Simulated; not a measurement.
# Rb7Br: one candidate of a structure search

Aim: relax a trial structure of Rb7Br and see where it ends.

Method: DFT PBE, scalar-relativistic, plane waves, PAW.

## (1) Starting point

Symmetry: Fm-3m, No. 225, cubic system. The conventional cell has a = 10.791 Å, b = 10.791 Å, c = 10.791 Å, α = 90.00°, β = 90.00°, γ = 90.00°. Rb (site symmetry m-3m) is surrounded by 12 Rb at 3.82 Å. Around Rb (site symmetry mmm) lie 10 Rb at 3.82 Å and 2 Br at 3.82 Å. Around Br (site symmetry m-3m) lie 12 Rb at 3.82 Å.

Structure file:

```cif
data_structure
_symmetry_space_group_name_H-M 'Fm-3m'
_symmetry_Int_Tables_number 225
_cell_length_a 10.7911
_cell_length_b 10.7911
_cell_length_c 10.7911
_cell_angle_alpha 90.000
_cell_angle_beta 90.000
_cell_angle_gamma 90.000
_cell_volume 1256.59
loop_
_atom_site_label
_atom_site_type_symbol
_atom_site_symmetry_multiplicity
_atom_site_Wyckoff_symbol
_atom_site_fract_x
_atom_site_fract_y
_atom_site_fract_z
_atom_site_occupancy
Rb1 Rb 4 b 0.50000 0.00000 0.00000 1
Rb2 Rb 24 d 0.00000 0.75000 0.75000 1
Br1 Br 4 a 0.00000 0.00000 0.00000 1
```

Recipe of the guess: species swapped into a database cell of CuPt7 (Fm-3m, No. 225), with Br on the Cu sites and Rb on the Pt sites. Lengths come from tabulated atomic sizes and are only a guess.

## (2) A first look at the guess

Input file input.yaml:

```yaml
crystal:
  lattice:
    - [0.0, 5.39553446, 5.39553446]
    - [5.39553446, 0.0, 5.39553446]
    - [5.39553446, 5.39553446, 0.0]
  atoms:
    - { symbol: Rb, position: [0.5, 0.5, 0.5] }
    - { symbol: Rb, position: [0.5, 0.0, 0.0] }
    - { symbol: Rb, position: [0.5, 0.0, 0.5] }
    - { symbol: Rb, position: [0.0, 0.5, 0.5] }
    - { symbol: Rb, position: [0.0, 0.5, 0.0] }
    - { symbol: Rb, position: [0.5, 0.5, 0.0] }
    - { symbol: Rb, position: [0.0, 0.0, 0.5] }
    - { symbol: Br, position: [0.0, 0.0, 0.0] }
basis:
  ecutwfc: 420
kpoints:
  mp_grid: { grid: [4, 4, 4] }
hamiltonian:
  xc: pbe
scf:
  occupations: { method: gaussian, width: 0.1 }
  lower_state_search: "off"
output:
  forces: true
  stress: true
  eigenvalues: true
```

Launch:

```sh
> dft run input.yaml --threads 1 --pin off --max-ram 2560MiB --backend cpu --events-out ev --progress --plain --runs-dir out
```

Standard output (excerpt; [...] marks lines left out):

```text
[...]
SCF converged after 8 iterations
Free energy (F): -25652.452379 eV
[...]
E sigma→0 (E₀):  -25652.437233 eV
Entropy (-TS):   -0.030293 eV (-3.787 meV/atom)
Fermi energy:    7.241293 eV
[...]
--- Forces (eV/Å), atoms counted from 1 ---
  atom   1  Rb    -0.00000000     0.00000000    -0.00000000
  atom   2  Rb    -0.00000000     0.00000000    -0.00000000
  atom   3  Rb    -0.00000000     0.00000000     0.00000000
  atom   4  Rb    -0.00000000     0.00000000    -0.00000000
  atom   5  Rb    -0.00000000     0.00000000    -0.00000000
  atom   6  Rb    -0.00000000    -0.00000000     0.00000000
  atom   7  Rb    -0.00000000     0.00000000     0.00000000
  atom   8  Br     0.00000000     0.00000000     0.00000000
[...]
--- Stress (GPa, compression-positive) ---
        7.411924       0.000000      -0.000000
       -0.000000       7.411924       0.000000
        0.000000       0.000000       7.411924
  P = ⅓ Tr σ = 7.4119 GPa (74.119 kbar)
--- Band table (eV; the first three rows and the last of 8) ---
[...]
```

Wall time 15 s (1 thread of Intel Xeon at 2.50GHz (Skylake/Cascade Lake), shared host); peak memory 0.52 GiB.

Read-out: pressure 7.4 GPa, largest force 0.00 eV/Å, gap on this mesh none (metal). A cheap, loose relaxation comes first.

## (3) A loose first relaxation

input.yaml, as its differences from that of step 2:

```diff
@@ -27 +27,6 @@
   eigenvalues: true
+relax:
+  adjacent_minimum: "off"
+  f_tol: 0.04
+  max_steps: 70
+  cell: { stress_tol: 0.4 }
```

Launch:

```sh
> dft run input.yaml --threads 1 --pin off --max-ram 2560MiB --backend cpu --events-out ev --progress --plain --runs-dir out
```

Standard output:

```text
Warning: RAYON_NUM_THREADS=1 ignored (pool sized by the plan → 1); use --threads N
Engine: dft, x86_64-unknown-linux-gnu
Pseudopotentials: kind: paw
Pseudopotential: Rb, paw, valence charge 9, recommended cutoff 420 eV (normal), Rb.paw
Pseudopotential: Br, paw, valence charge 7, recommended cutoff 420 eV (normal), Br.paw
Functional definition: PBE
  parameter kappa = 0.804
  parameter beta = 0.06672455060314922
  exchange = pbe_x(kappa = kappa, mu = beta*pi^2/3)
  correlation = pbe_c(beta = beta)
Crystal: 8 atoms, lattice volume = 314.147 Å³
Basis set: ecut = 420 eV, 6183 PW (Γ), exchange–correlation on 108×108×108 points (8 copies of the dense FFT grid, shifted against one another)
Bands: 43, of which v1, the nominal top of the filled ones, is band 35 counted from 1 (34 counted from 0)
Symmetry: 48 space group operations
Space group: Fm-3m (ITA 225), of the structure as read, at distance tolerance 6.8e-5 Å
k-points: 8 of 64
Non-local potential: Rb, projectors of the file, l = 0: 3, l = 1: 2, l = 2: 2
Non-local potential: Br, projectors of the file, l = 0: 2, l = 1: 2, l = 2: 2
PAW form: soft (Blöchl's): semilocal exchange-correlation on the pseudo side does not see the compensation charge
PAW one-centre angular grid: Rb, 110 points (default); XC on 64 Gauss nodes
PAW one-centre angular grid: Br, 110 points (default); XC on 64 Gauss nodes
Initial density: superposition of atomic densities (neutral atoms: chi_scale 0, normalization atom), corrected by the library's trained network
Initial wavefunctions: pseudopotential atomic-orbital guess
Functional: x = pbe(κ = 0.804, μ = 0.2195149727645171), c = pbe(β = 0.06672455060314922)
SCF iter   1: F=—  HF=-25652.475206 eV  |F-HF|=—  |Δ(HF+E_count)|=         —  Δρ=2.42e-3  dr2=9.41e-2  ethr=1.77e-3  ⟨swp⟩=12.9  Hψ=2049  notcnv=0
preconditioner: auto → Kerker (q_TF=auto, 2.124 Å⁻¹)  [metal: Δε(μ)=0.086 eV  Ē_g=12.039 eV  σ=0.100 eV  W_gap=0.44  n_scr=58 (ndim 8)  ℏωp=15.4 eV  f_vac=0.000  D(μ)=5.38/eV (n_scr^D=26)]
SCF iter   2: F=—  HF=-25652.465889 eV  |F-HF|=—  |Δ(HF+E_count)|=   9.32e-3  Δρ=1.75e-3  dr2=5.37e-2  ethr=1.34e-4  ⟨swp⟩=1.6  Hψ=423  notcnv=0  defer=1
SCF iter   3: F=—  HF=-25652.454290 eV  |F-HF|=—  |Δ(HF+E_count)|=   1.16e-2  Δρ=6.28e-4  dr2=7.54e-3  ethr=7.67e-5  ⟨swp⟩=2.0  Hψ=371  notcnv=0  defer=1
SCF iter   4: F=—  HF=-25652.452586 eV  |F-HF|=—  |Δ(HF+E_count)|=   1.70e-3  Δρ=2.11e-4  dr2=4.27e-4  ethr=1.08e-5  ⟨swp⟩=2.2  Hψ=497  notcnv=0  defer=1
SCF iter   5: F=—  HF=-25652.452498 eV  |F-HF|=—  |Δ(HF+E_count)|=   8.80e-5  Δρ=5.08e-5  dr2=2.34e-5  ethr=6.09e-7  ⟨swp⟩=2.4  Hψ=557  notcnv=0  defer=1
SCF iter   6: F=—  HF=-25652.452379 eV  |F-HF|=—  |Δ(HF+E_count)|=   1.19e-4  Δρ=1.75e-5  dr2=2.00e-6  ethr=3.34e-8  ⟨swp⟩=2.1  Hψ=581  notcnv=0  defer=2
SCF iter   7: F=—  HF=-25652.452379 eV  |F-HF|=—  |Δ(HF+E_count)|=   2.26e-7  Δρ=5.55e-6  dr2=2.57e-7  ethr=2.86e-9  ⟨swp⟩=2.8  Hψ=577  notcnv=0  defer=2
SCF iter   8: F=-25652.452379 eV  HF=-25652.452379 eV  |F-HF|=1.37e-9  |Δ(HF+E_count)|=   1.50e-8  Δρ=1.65e-6  dr2=1.36e-8  ethr=1.43e-10  ⟨swp⟩=12.1  Hψ=1802  notcnv=0
SCF 1 converged in 8 iterations: F = -25652.452379 eV  dr2 = 1.36e-8
relax step   1: F+E_penalty+E_count = -25652.45237945 eV  Δ(F+E_penalty+E_count) = +0.000e0 eV  max|allowed force component| = 1.795e-29 eV/Å  Δτ_max = 0.0000 Å  P = +7.412 GPa  Ω = 314.147 Å³  (8 SCF iters, dr2 threshold 1.00e-7 eV, accepted)
Crystal: 8 atoms, lattice volume = 362.368 Å³
Basis set: ecut = 420 eV, 7119 PW (Γ), exchange–correlation on 108×108×108 points (8 copies of the dense FFT grid, shifted against one another)
Initial density: handed on by an earlier stage of this run
Initial wavefunctions: those handed on with the density
iter 1 solved again at ethr=5.65e-4 eV; its pass at ethr=3.10e-3 eV (dr2=3.96e-1 eV) is discarded
SCF iter   1: F=—  HF=-25654.381646 eV  |F-HF|=—  |Δ(HF+E_count)|=         —  Δρ=4.52e-3  dr2=4.01e-1  ethr=5.65e-4  ⟨swp⟩=1.2  Hψ=1641  notcnv=0
preconditioner: auto → Kerker (q_TF=auto, 2.074 Å⁻¹)  [metal: Δε(μ)=0.042 eV  Ē_g=11.995 eV  σ=0.100 eV  W_gap=0.23  n_scr=58 (ndim 8)  ℏωp=14.3 eV  f_vac=0.000  D(μ)=4.72/eV (n_scr^D=14)]
SCF iter   2: F=—  HF=-25654.317722 eV  |F-HF|=—  |Δ(HF+E_count)|=   6.39e-2  Δρ=2.93e-3  dr2=2.15e-1  ethr=5.65e-4  ⟨swp⟩=1.1  Hψ=347  notcnv=0
SCF iter   3: F=—  HF=-25654.250094 eV  |F-HF|=—  |Δ(HF+E_count)|=   6.76e-2  Δρ=1.26e-3  dr2=2.58e-2  ethr=3.07e-4  ⟨swp⟩=2.0  Hψ=474  notcnv=0  defer=1
SCF iter   4: F=—  HF=-25654.243748 eV  |F-HF|=—  |Δ(HF+E_count)|=   6.35e-3  Δρ=4.21e-4  dr2=2.71e-3  ethr=3.69e-5  ⟨swp⟩=2.0  Hψ=591  notcnv=0  defer=1
SCF iter   5: F=—  HF=-25654.243558 eV  |F-HF|=—  |Δ(HF+E_count)|=   1.91e-4  Δρ=1.84e-4  dr2=2.98e-4  ethr=3.88e-6  ⟨swp⟩=2.1  Hψ=567  notcnv=0  defer=1
SCF iter   6: F=—  HF=-25654.243400 eV  |F-HF|=—  |Δ(HF+E_count)|=   1.58e-4  Δρ=3.82e-5  dr2=1.26e-5  ethr=4.25e-7  ⟨swp⟩=2.0  Hψ=569  notcnv=0  defer=4
SCF iter   7: F=—  HF=-25654.243401 eV  |F-HF|=—  |Δ(HF+E_count)|=   1.67e-6  Δρ=1.32e-5  dr2=2.05e-6  ethr=1.80e-8  ⟨swp⟩=2.4  Hψ=454  notcnv=0  defer=4
SCF iter   8: F=-25654.243401 eV  HF=-25654.243401 eV  |F-HF|=2.62e-8  |Δ(HF+E_count)|=   2.93e-7  Δρ=4.49e-6  dr2=1.28e-7  ethr=1.14e-9  ⟨swp⟩=11.8  Hψ=1843  notcnv=0
SCF 2 converged in 8 iterations: F = -25654.243401 eV  dr2 = 1.28e-7
relax step   2: F+E_penalty+E_count = -25654.24340109 eV  Δ(F+E_penalty+E_count) = -1.791e0 eV  max|allowed force component| = 9.117e-30 eV/Å  Δτ_max = 0.0000 Å  P = +4.676 GPa  Ω = 362.368 Å³  energy of the carried Pulay correction = -6.079e-4 eV  (8 SCF iters, dr2 threshold 8.00e-7 eV, accepted)
Crystal: 8 atoms, lattice volume = 415.286 Å³
Basis set: ecut = 420 eV, 7991 PW (Γ), exchange–correlation on 108×108×108 points (8 copies of the dense FFT grid, shifted against one another)
iter 1 solved again at ethr=4.58e-4 eV; its pass at ethr=3.10e-3 eV (dr2=3.20e-1 eV) is discarded
SCF iter   1: F=—  HF=-25655.559198 eV  |F-HF|=—  |Δ(HF+E_count)|=         —  Δρ=3.79e-3  dr2=3.25e-1  ethr=4.58e-4  ⟨swp⟩=1.0  Hψ=1601  notcnv=0
preconditioner: auto → Resta (q_TF=auto, 2.028 Å⁻¹)  ε∞=3.6  [insulator: Δε(μ)=0.098 eV  Ē_g=3.881 eV  σ=0.100 eV  W_gap=0.51  n_scr=58 (ndim 8)  ℏωp=6.3 eV  f_vac=0.000  D(μ)=4.20/eV (n_scr^D=14)  ε∞_Penn≈3.6]
SCF iter   2: F=—  HF=-25655.472993 eV  |F-HF|=—  |Δ(HF+E_count)|=   8.62e-2  Δρ=1.67e-3  dr2=8.18e-2  ethr=4.58e-4  ⟨swp⟩=2.0  Hψ=387  notcnv=0
SCF iter   3: F=—  HF=-25655.444526 eV  |F-HF|=—  |Δ(HF+E_count)|=   2.85e-2  Δρ=5.30e-4  dr2=5.26e-3  ethr=1.17e-4  ⟨swp⟩=2.0  Hψ=449  notcnv=0
SCF iter   4: F=—  HF=-25655.443190 eV  |F-HF|=—  |Δ(HF+E_count)|=   1.34e-3  Δρ=1.42e-4  dr2=1.37e-4  ethr=7.51e-6  ⟨swp⟩=2.1  Hψ=569  notcnv=0
SCF iter   5: F=—  HF=-25655.443174 eV  |F-HF|=—  |Δ(HF+E_count)|=   1.59e-5  Δρ=3.03e-5  dr2=4.59e-6  ethr=1.96e-7  ⟨swp⟩=2.2  Hψ=576  notcnv=0  defer=1
SCF iter   6: F=-25655.443177 eV  HF=-25655.443177 eV  |F-HF|=2.53e-7  |Δ(HF+E_count)|=   3.49e-6  Δρ=6.26e-6  dr2=2.34e-7  ethr=1.14e-9  ⟨swp⟩=12.8  Hψ=1966  notcnv=0
SCF 3 converged in 6 iterations: F = -25655.443177 eV  dr2 = 2.34e-7
relax step   3: F+E_penalty+E_count = -25655.44317735 eV  Δ(F+E_penalty+E_count) = -1.200e0 eV  max|allowed force component| = 1.550e-29 eV/Å  Δτ_max = 0.0000 Å  P = +2.738 GPa  Ω = 415.286 Å³  energy of the carried Pulay correction = -1.183e-3 eV  (6 SCF iters, dr2 threshold 8.00e-7 eV, accepted)
[... 11 lines left out ...]
relax step   4: F+E_penalty+E_count = -25656.17793224 eV  Δ(F+E_penalty+E_count) = -7.348e-1 eV  max|allowed force component| = 6.692e-29 eV/Å  Δτ_max = 0.0000 Å  P = +1.445 GPa  Ω = 473.120 Å³  energy of the carried Pulay correction = -1.726e-3 eV  (6 SCF iters, dr2 threshold 8.00e-7 eV, accepted)
[... 13 lines left out ...]
relax step   5: F+E_penalty+E_count = -25656.55950529 eV  Δ(F+E_penalty+E_count) = -3.816e-1 eV  max|allowed force component| = 1.868e-29 eV/Å  Δτ_max = 0.0000 Å  P = +0.561 GPa  Ω = 536.089 Å³  energy of the carried Pulay correction = -2.235e-3 eV  (8 SCF iters, dr2 threshold 8.00e-7 eV, accepted)
[... 13 lines left out ...]
relax step   6: F+E_penalty+E_count = -25656.65344476 eV  Δ(F+E_penalty+E_count) = -9.394e-2 eV  max|allowed force component| = 1.804e-29 eV/Å  Δτ_max = 0.0000 Å  P = +0.074 GPa  Ω = 585.441 Å³  energy of the carried Pulay correction = -2.587e-3 eV  (8 SCF iters, dr2 threshold 7.87e-7 eV, accepted)
Basis set: ecut = 420 eV, 11575 PW (Γ), exchange–correlation on 128×128×128 points (8 copies of the dense FFT grid, shifted against one another)
Initial wavefunctions: pseudopotential atomic-orbital guess (no wavefunctions were taken with the density)
iter 1 solved again at ethr=2.82e-7 eV; its pass at ethr=3.10e-3 eV (dr2=1.97e-4 eV) is discarded
SCF iter   1: F=—  HF=-25656.725133 eV  |F-HF|=—  |Δ(HF+E_count)|=         —  Δρ=3.90e-4  dr2=1.66e-4  ethr=2.82e-7  ⟨swp⟩=5.8  Hψ=3019  notcnv=0
preconditioner: auto → Kerker (q_TF=auto, 1.915 Å⁻¹)  [metal: Δε(μ)=0.070 eV  Ē_g=2.930 eV  σ=0.100 eV  W_gap=0.37  n_scr=64 (ndim 8)  ℏωp=5.3 eV  f_vac=0.000  D(μ)=4.62/eV (n_scr^D=14)]
SCF iter   2: F=—  HF=-25656.725407 eV  |F-HF|=—  |Δ(HF+E_count)|=   2.73e-4  Δρ=2.04e-4  dr2=3.86e-5  ethr=2.37e-7  ⟨swp⟩=2.0  Hψ=544  notcnv=0
SCF iter   3: F=—  HF=-25656.725519 eV  |F-HF|=—  |Δ(HF+E_count)|=   1.13e-4  Δρ=1.64e-5  dr2=7.31e-7  ethr=5.51e-8  ⟨swp⟩=2.0  Hψ=554  notcnv=0
SCF iter   4: F=—  HF=-25656.725734 eV  |F-HF|=—  |Δ(HF+E_count)|=   2.15e-4  Δρ=1.52e-6  dr2=6.81e-8  ethr=1.04e-9  ⟨swp⟩=2.0  Hψ=559  notcnv=0
SCF iter   5: F=—  HF=-25656.725734 eV  |F-HF|=—  |Δ(HF+E_count)|=   8.77e-9  Δρ=6.99e-7  dr2=9.74e-9  ethr=9.73e-11  ⟨swp⟩=2.0  Hψ=482  notcnv=0
SCF iter   6: F=-25656.725734 eV  HF=-25656.725734 eV  |F-HF|=4.15e-10  |Δ(HF+E_count)|=  1.38e-10  Δρ=1.86e-7  dr2=5.23e-10  ethr=7.31e-12  ⟨swp⟩=9.8  Hψ=1428  notcnv=0
SCF 7 converged in 6 iterations: F = -25656.725734 eV  dr2 = 5.23e-10
relax step   7: F+E_penalty+E_count = -25656.72573418 eV  Δ(F+E_penalty+E_count) = -7.229e-2 eV  max|allowed force component| = 1.648e-29 eV/Å  Δτ_max = 0.0000 Å  P = +0.236 GPa  Ω = 585.441 Å³  stress off target by 2.36e-1 GPa  SCF on the basis re-selected at this cell (its energy is not comparable with the rows above)  (6 SCF iters)
basis re-selected at this cell: Δ(F+E_penalty+E_count) = -7.229e-2 eV, ΔP = +0.163 GPa vs the last step (what re-selecting the basis moved, of the pressure what is left beyond the Pulay correction that the steps carried, after the strain that the cell walked since its last selection, with what the two solves' SCF thresholds leave and, on support functions, any second-order correction that the steps lacked; it is no measure of the basis error at this ecutwfc). The dense FFT grid was sized anew with the basis: this SCF ran on 64×64×64 points, the steps before it on 54×54×54, so part of this shift can come from that change (see relax.cell in the input reference). This SCF's stress stands 2.36e-1 GPa from its target on what of the cell is left free (relax.cell.stress_tol is 4.00e-1 GPa) and its largest allowed force component is 1.65e-29 eV/Å (relax.f_tol is 4.00e-2 eV/Å): within both
SCF converged after 6 iterations
Free energy (F): -25656.725734 eV
Harris-Foulkes:  -25656.725734 eV  (|F-HF|=4.15e-10)
Internal energy: -25656.702635 eV  (E = F + TS)
E sigma→0 (E₀):  -25656.714184 eV
Entropy (-TS):   -0.023100 eV (-2.887 meV/atom)
Fermi energy:    2.749577 eV
--- Per-component energies (eV) ---
  E_band       = -818.658647
  E_kinetic    = 1469.974491
  E_local      = -4979.857479  (includes V_loc(G=0)·N_el)
  E_nonlocal   = 1285.789653
  E_hartree    = 1364.053811
  E_xc         = -1171.155149
  E_vxc        = -1052.088655  (∫ρ·V_xc dr)
  E_paw        = -20572.939609  (= ΣΔE_a)
  E_vpaw       = -270.584031  (= ΣTr[D̂ρ^β])
  E_aug_tail   = -0.000006  (compensation charges beyond the density's cutoff)
  E_ewald      = -3052.568347
  E_smearing   = -0.023100  (= −TS)
  E_closure    = 0.000000  (closes the sum)
  Σ components = -25656.725734   (vs F -25656.725734, Δ=0.00e0)
--- Forces (eV/Å), atoms counted from 1 ---
  atom   1  Rb     0.00000000    -0.00000000    -0.00000000
  atom   2  Rb     0.00000000    -0.00000000     0.00000000
  atom   3  Rb     0.00000000    -0.00000000    -0.00000000
  atom   4  Rb     0.00000000    -0.00000000     0.00000000
  atom   5  Rb     0.00000000     0.00000000     0.00000000
  atom   6  Rb     0.00000000     0.00000000    -0.00000000
  atom   7  Rb     0.00000000    -0.00000000    -0.00000000
  atom   8  Br     0.00000000    -0.00000000     0.00000000
  max |Σ_I F_I| component: 9.97e-29 eV/Å
--- Stress (GPa, compression-positive) ---
        0.236414       0.000000       0.000000
        0.000000       0.236414       0.000000
        0.000000      -0.000000       0.236414
  P = ⅓ Tr σ = 0.2364 GPa (2.364 kbar)
--- Band table (eV; the first three rows and the last of 8) ---
  k-point 0: bands = ["-26.3219", "-26.3148", "-26.3148", "-26.3148", "-26.3113", "-26.3113", "-26.1523", "-11.9958", "-10.5089", "-10.4957", "-10.4957", "-10.4957", "-10.4665", "-10.4665", "-10.4665", "-10.4005", "-10.4005", "-10.4005", "-10.3575", "-10.3575", "-10.3575", "-10.3473", "-10.3473", "-10.3473", "-10.3405", "-10.3405", "-10.2366", "-10.2366", "-10.2366", "-0.2789", "-0.2789", "-0.2789", "0.6529", "2.8909", "2.8909", "2.8909", "2.9720", "3.4781", "3.4922", "3.4922", "3.8378", "3.8378", "3.8378"]
  k-point 1: bands = ["-26.3209", "-26.3158", "-26.3143", "-26.3143", "-26.3118", "-26.3118", "-26.1524", "-11.9962", "-10.4960", "-10.4828", "-10.4828", "-10.4828", "-10.4609", "-10.4545", "-10.4545", "-10.4063", "-10.4063", "-10.3944", "-10.3694", "-10.3694", "-10.3670", "-10.3637", "-10.3484", "-10.3484", "-10.3453", "-10.3453", "-10.2495", "-10.2390", "-10.2390", "-0.3203", "-0.2871", "-0.2871", "0.8896", "2.3233", "2.9360", "2.9961", "2.9961", "3.3974", "3.3974", "3.6573", "4.0536", "4.0536", "4.0938"]
  k-point 2: bands = ["-26.3183", "-26.3183", "-26.3130", "-26.3130", "-26.3130", "-26.3130", "-26.1524", "-11.9967", "-10.4832", "-10.4769", "-10.4654", "-10.4654", "-10.4391", "-10.4391", "-10.4199", "-10.4145", "-10.4051", "-10.4051", "-10.3996", "-10.3996", "-10.3821", "-10.3760", "-10.3492", "-10.3492", "-10.3471", "-10.3471", "-10.2631", "-10.2413", "-10.2413", "-0.3553", "-0.2953", "-0.2953", "1.3981", "1.6238", "2.9160", "3.0983", "3.0983", "3.3722", "3.3722", "3.6817", "4.2824", "4.2824", "4.4416"]
  k-point 7: bands = ["-26.3173", "-26.3173", "-26.3148", "-26.3148", "-26.3123", "-26.3123", "-26.1524", "-11.9971", "-10.4566", "-10.4528", "-10.4528", "-10.4509", "-10.4389", "-10.4328", "-10.4254", "-10.4193", "-10.4193", "-10.4119", "-10.4057", "-10.4057", "-10.3747", "-10.3721", "-10.3714", "-10.3692", "-10.3484", "-10.3484", "-10.2544", "-10.2544", "-10.2466", "-0.3311", "-0.3311", "-0.3133", "1.7854", "1.9482", "1.9482", "2.4641", "3.4757", "3.4757", "3.8705", "4.0119", "4.3623", "4.4175", "4.4175"]
--- Relaxed structure (6 steps of the walk, 6 accepted, 1 SCFs on fresh bases) ---
  F+E_penalty+E_count = -25656.72573418 eV   max|allowed force component| = 1.648e-29 eV/Å   (the final SCF, on the basis selected at the relaxed cell)
  cell:  # Å, volume = 585.4410 Å³
    - [1.1338197963042863e-33, 6.6397397025516405, 6.6397397025516405]
    - [6.6397397025516405, -3.459727754640599e-33, 6.6397397025516405]
    - [6.6397397025516405, 6.6397397025516405, -1.4776578895397208e-33]
  atoms:
    - { symbol: Rb, position: [0.5, 0.5, 0.5] }
    - { symbol: Rb, position: [0.5, 0.0, 0.0] }
    - { symbol: Rb, position: [0.5, 0.0, 0.5] }
    - { symbol: Rb, position: [0.0, 0.5, 0.5] }
    - { symbol: Rb, position: [0.0, 0.5, 0.0] }
    - { symbol: Rb, position: [0.5, 0.5, 0.0] }
    - { symbol: Rb, position: [-5.126798526574393e-35, -5.126798526574393e-35, 0.5] }
    - { symbol: Br, position: [1.7545338481311357e-35, -1.996217980845445e-35, -2.1124122754583327e-35] }
```

It took 1.9 min on 1 thread of Intel Xeon at 2.50GHz (Skylake/Cascade Lake), shared host; peak memory 0.71 GiB.

Relaxation path:

```csv
step,energy from step 1 (eV/cell),largest force component (eV/Å),pressure (GPa),volume (Å³)
1,0.0000,0.0000,7.41,314.15
2,-1.7910,0.0000,4.68,362.37
3,-2.9908,0.0000,2.74,415.29
4,-3.7256,0.0000,1.45,473.12
5,-4.1071,0.0000,0.56,536.09
6,-4.2011,0.0000,0.07,585.44
7,-4.2734,0.0000,0.24,585.44
```

Step 1 is the start. Step 7 repeats the geometry before it on a plane-wave basis chosen anew for that cell, so its energy need not be comparable with the rows above.

Lengths and angles in the start's conventional setting:

|  | before | after | change |
| --- | --- | --- | --- |
| a (Å) | 10.791 | 13.279 | +23.1 % |
| b (Å) | 10.791 | 13.279 | +23.1 % |
| c (Å) | 10.791 | 13.279 | +23.1 % |
| volume (Å³/atom) | 39.27 | 73.18 | +86.4 % |
| shortest distance (Å) | 3.815 | 4.695 | +23.1 % |
| space group (0.01 Å) | Fm-3m | Fm-3m | same |

Forces and stress were held to the start's 48 operations: a distortion of lower symmetry was not tested.

(Continued in part 2 of 3.)
